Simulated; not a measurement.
# AlTlCl4: from a guess to a relaxed structure

Aim: relax a trial structure of AlTlCl4 and see where it ends.

Program: an electronic-structure code. Level of theory: DFT PBE, scalar-relativistic, plane waves, PAW. These are calculated values, not measurements.

1 further run of the same task is left out (it didn't finish).

## Step 1: The system as given

Symmetry: Cmmm, No. 65, orthorhombic system. Conventional cell: a = 8.868 Å, b = 8.868 Å, c = 4.076 Å, α = 90.00°, β = 90.00°, γ = 90.00°. Around Al (site symmetry mmm) lie 6 Cl at 2.67 to 2.70 Å. Tl (site symmetry mmm) has 6 Cl at 2.67 to 2.70 Å in its first shell of neighbours. Cl (site symmetry 2mm) is surrounded by 2 Tl at 2.67 Å and 1 Al at 2.70 Å. Cl (site symmetry m2m) has 2 Al at 2.67 Å and 1 Tl at 2.70 Å in its first shell of neighbours.

Structure file:

```xyz
6
Lattice="4.4339 -4.4339 0.0000 4.4339 4.4339 0.0000 0.0000 0.0000 4.0758" Properties=species:S:1:pos:R:3 pbc="T T T"
Al    0.0000    0.0000    0.0000
Tl    4.4339    0.0000    2.0379
Cl    4.4339   -1.7292    0.0000
Cl    4.4339    1.7292    0.0000
Cl    7.1386    0.0000    2.0379
Cl    1.7292    0.0000    2.0379
```

The cell is invented: ordered mixture on the cation sites of rutile (Cmmm, No. 65). Lengths come from tabulated atomic sizes and are only a guess.

## Step 2: Probe: one point on a coarse mesh

The input, input.yaml:

```yaml
crystal:
  lattice:
    - [4.43390728, -4.43390728, 0.0]
    - [4.43390728, 4.43390728, 0.0]
    - [0.0, 0.0, 4.07581967]
  atoms:
    - { symbol: Al, position: [0.0, 0.0, 0.0] }
    - { symbol: Tl, position: [0.5, 0.5, 0.5] }
    - { symbol: Cl, position: [0.695, 0.305, 0.0] }
    - { symbol: Cl, position: [0.305, 0.695, 0.0] }
    - { symbol: Cl, position: [0.805, 0.805, 0.5] }
    - { symbol: Cl, position: [0.195, 0.195, 0.5] }
basis:
  ecutwfc: 420
kpoints:
  mp_grid: { grid: [4, 4, 4] }
hamiltonian:
  xc: pbe
scf:
  occupations: { method: gaussian, width: 0.1 }
  lower_state_search: "off"
output:
  forces: true
  stress: true
  eigenvalues: true
```

Started as:

```console
$ dft run input.yaml --threads 1 --pin off --max-ram 2560MiB --backend cpu --events-out ev --progress --plain --runs-dir out
```

What it wrote, cut to the lines that bear on the results:

```text
Warning: RAYON_NUM_THREADS=1 ignored (pool sized by the plan → 1); use --threads N
[...]
Pseudopotentials: kind: paw
Pseudopotential: Al, paw, valence charge 3, recommended cutoff 420 eV (normal), Al.paw
Pseudopotential: Tl, paw, valence charge 13, recommended cutoff 420 eV (normal), Tl.paw
Pseudopotential: Cl, paw, valence charge 7, recommended cutoff 420 eV (normal), Cl.paw
Functional definition: PBE
[...]
Crystal: 6 atoms, lattice volume = 160.257 Å³
Basis set: ecut = 420 eV, 3121 PW (Γ), exchange–correlation on 90×90×60 points (8 copies of the dense FFT grid, shifted against one another)
Bands: 28, of which v1, the nominal top of the filled ones, is band 22 counted from 1 (21 counted from 0)
Symmetry: 8 space group operations
[...]
SCF converged after 7 iterations
Free energy (F): -16304.003295 eV
[...]
E sigma→0 (E₀):  -16303.998263 eV
Entropy (-TS):   -0.010065 eV (-1.677 meV/atom)
Fermi energy:    4.566396 eV
[...]
--- Forces (eV/Å), atoms counted from 1 ---
  atom   1  Al     0.00000000     0.00000000     0.00000000
  atom   2  Tl    -0.00000000     0.00000000     0.00000000
  atom   3  Cl     0.00000000    -2.68252016     0.00000000
  atom   4  Cl     0.00000000     2.68252016     0.00000000
  atom   5  Cl     1.89497724     0.00000000     0.00000000
  atom   6  Cl    -1.89497724     0.00000000     0.00000000
[...]
--- Stress (GPa, compression-positive) ---
        4.295090       0.000000       0.000000
        0.000000       0.849453       0.000000
        0.000000       0.000000       3.088919
  P = ⅓ Tr σ = 2.7445 GPa (27.445 kbar)
--- Band table (eV; the first three rows and the last of 21) ---
[... band rows left out ...]
[...]
```

Wall time 11 s (1 thread of Intel Xeon at 2.50GHz (Skylake/Cascade Lake), shared host); peak memory 0.43 GiB.

Read-out: pressure 2.7 GPa, largest force 2.68 eV/Å, gap on this mesh none (metal). A guess like this is first relaxed loosely on the coarse mesh.

(Part 1 of 4 ends here.)
